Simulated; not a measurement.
# Cs3N: from a guess to a relaxed structure

The task: take a trial cell of Cs3N to zero force and stress.

Computed with an electronic-structure code (DFT PBE, scalar-relativistic, plane waves, PAW, unless a step's input says otherwise).

## Step 1: The system as given

It takes space group P4/mmm (No. 123, tetragonal). Conventional cell: a = 5.790 Å, b = 5.790 Å, c = 5.462 Å, α = 90.00°, β = 90.00°, γ = 90.00°. Cs (site symmetry mmm) is surrounded by 8 Cs at 3.98 to 4.09 Å and 4 N at 3.98 Å. Cs (site symmetry 4/mmm) is surrounded by 8 Cs at 3.98 Å and 4 N at 4.09 Å. Around N (site symmetry 4/mmm) lie 12 Cs at 3.98 to 4.09 Å.

Coordinates:

```
Cs N
1.0
     5.78956    0.00000    0.00000
     0.00000    5.78956    0.00000
     0.00000    0.00000    5.46185
Cs N
3 1
Direct
  0.00000 0.50000 0.50000
  0.50000 0.00000 0.50000
  0.50000 0.50000 0.00000
  0.00000 0.00000 0.00000
```

The cell is invented: species swapped into a database cell of Ti3Ag (P4/mmm, No. 123), with Cs on the Ti sites and N on the Ag sites. Its size is a rough estimate.

## Step 2: Probe: one point on a coarse mesh

Input file input.yaml:

```yaml
crystal:
  lattice:
    - [5.78955944, 0.0, 0.0]
    - [0.0, 5.78955944, 0.0]
    - [0.0, 0.0, 5.46184885]
  atoms:
    - { symbol: Cs, position: [0.0, 0.5, 0.5] }
    - { symbol: Cs, position: [0.5, 0.0, 0.5] }
    - { symbol: Cs, position: [0.5, 0.5, 0.0] }
    - { symbol: "N", position: [0.0, 0.0, 0.0] }
basis:
  ecutwfc: 420
kpoints:
  mp_grid: { grid: [4, 4, 4] }
hamiltonian:
  xc: pbe
scf:
  occupations: { method: gaussian, width: 0.1 }
  lower_state_search: "off"
output:
  forces: true
  stress: true
  eigenvalues: true
```

Run with:

```sh
$ dft run input.yaml --threads 1 --pin off --max-ram 2048MiB --backend cpu --events-out ev --progress --plain --runs-dir out
```

The log of the run, shortened:

```text
Warning: RAYON_NUM_THREADS=1 ignored (pool sized by the plan → 1); use --threads N
[...]
Pseudopotentials: kind: paw
Pseudopotential: Cs, paw, valence charge 9, recommended cutoff 420 eV (normal), Cs.paw
Pseudopotential: N, paw, valence charge 5, recommended cutoff 420 eV (normal), N.paw
Functional definition: PBE
[...]
Crystal: 4 atoms, lattice volume = 183.076 Å³
Basis set: ecut = 420 eV, 3631 PW (Γ), exchange–correlation on 80×80×80 points (8 copies of the dense FFT grid, shifted against one another)
Bands: 20, of which v1, the nominal top of the filled ones, is band 16 counted from 1 (15 counted from 0)
Symmetry: 16 space group operations
Space group: P4/mmm (ITA 123), of the structure as read, at distance tolerance 5.7e-5 Å
[...]
Entropy (-TS):   -0.044900 eV (-11.225 meV/atom)
Fermi energy:    5.474259 eV
[...]
--- Forces (eV/Å), atoms counted from 1 ---
  atom   1  Cs    -0.00000000    -0.00000000     0.00000000
  atom   2  Cs     0.00000000    -0.00000000    -0.00000000
  atom   3  Cs     0.00000000    -0.00000000    -0.00000000
  atom   4  N      0.00000000     0.00000000     0.00000000
[...]
--- Stress (GPa, compression-positive) ---
       -1.137678       0.000000       0.000000
        0.000000      -1.137678       0.000000
        0.000000       0.000000      -0.443284
  P = ⅓ Tr σ = -0.9062 GPa (-9.062 kbar)
--- Band table (eV; the first three rows and the last of 18) ---
  k-point 0: bands = ["-18.2438", "-17.9342", "-17.8774", "-5.5578", "-5.5578", "-5.5558", "-5.2871", "-4.6453", "-4.6453", "-4.6020", "-4.3435", "-4.3382", "-4.3382", "4.2163", "5.5887", "5.5887", "5.6255", "6.0092", "6.7115", "6.7963"]
[...]
```

Run time: 3.6 s. Hardware: 1 thread of Arm Neoverse V2, shared host; peak memory 0.39 GiB.

From the probe: pressure -0.9 GPa, largest force 0.00 eV/Å, gap on this mesh none (metal). The relaxation goes to the converged mesh at once.

## Step 3: Spin check on a coarse mesh

Edit input.yaml of step 2 so:

```diff
@@ -9,3 +9,3 @@
     - { symbol: Cs, position: [0.5, 0.5, 0.0] }
-    - { symbol: "N", position: [0.0, 0.0, 0.0] }
+    - { symbol: "N", position: [0.0, 0.0, 0.0], spin: 1.0 }
 basis:
@@ -23 +23,4 @@
   eigenvalues: true
+  populations: true
+magnetization:
+  spin_polarized: true
```

Run with:

```sh
$ dft run input.yaml --threads 1 --pin off --max-ram 2048MiB --backend cpu --events-out ev --progress --plain --runs-dir out
```

The log of the run, shortened:

```text
[...]
SCF converged after 19 iterations
Magnetization: 0.9114 μB (16.4557 up, 15.5443 down)
Absolute magnetization: 1.2562 μB (∫|ρ↑−ρ↓|, with the PAW one-centre terms)
Spin contamination: 0.0744 ħ² per cell (⟨S²⟩ above its minimum at these occupations)
[...]
  k-point 0 ↑: bands = ["-18.1235", "-17.8598", "-17.8377", "-6.0900", "-5.4669", "-5.4669", "-5.4158", "-4.5917", "-4.5917", "-4.5840", "-4.2629", "-4.2629", "-4.2446", "4.3244", "4.4158", "5.1780", "5.1780", "6.0440", "6.8441", "6.8534", "6.9634"]
[...]
--- Löwdin populations: 4 sites ---
  site symbol       q [e]    m [muB]
     0     Cs      8.3557    -0.0520
     1     Cs      8.3557    -0.0520
     2     Cs      8.3697    -0.0326
     3      N      6.0626     1.0599
  spilling = 0.026762 (of n_electrons = 32.000000)
```

It took 15 s on 1 thread of Arm Neoverse V2, shared host; peak memory 0.45 GiB.

Site by site:

| atom | moment in the atom's sphere (μB) | Löwdin electrons |
| --- | --- | --- |
| Cs1 | -0.01 | 8.36 |
| Cs2 | -0.01 | 8.36 |
| Cs3 | -0.02 | 8.37 |
| N4 | 0.99 | 6.06 |

The Löwdin counts miss 0.86 of the 32 electrons, which the atomic orbitals do not span, so they are no charges.

The same cell is solved with trial moments on N. The largest site moment that stays is 0.99 μB and the cell's total 0.91 μB. The workflow keeps spin only above 0.25 μB on a site, so spin is kept from here on.

(Continued in part 2 of 4.)
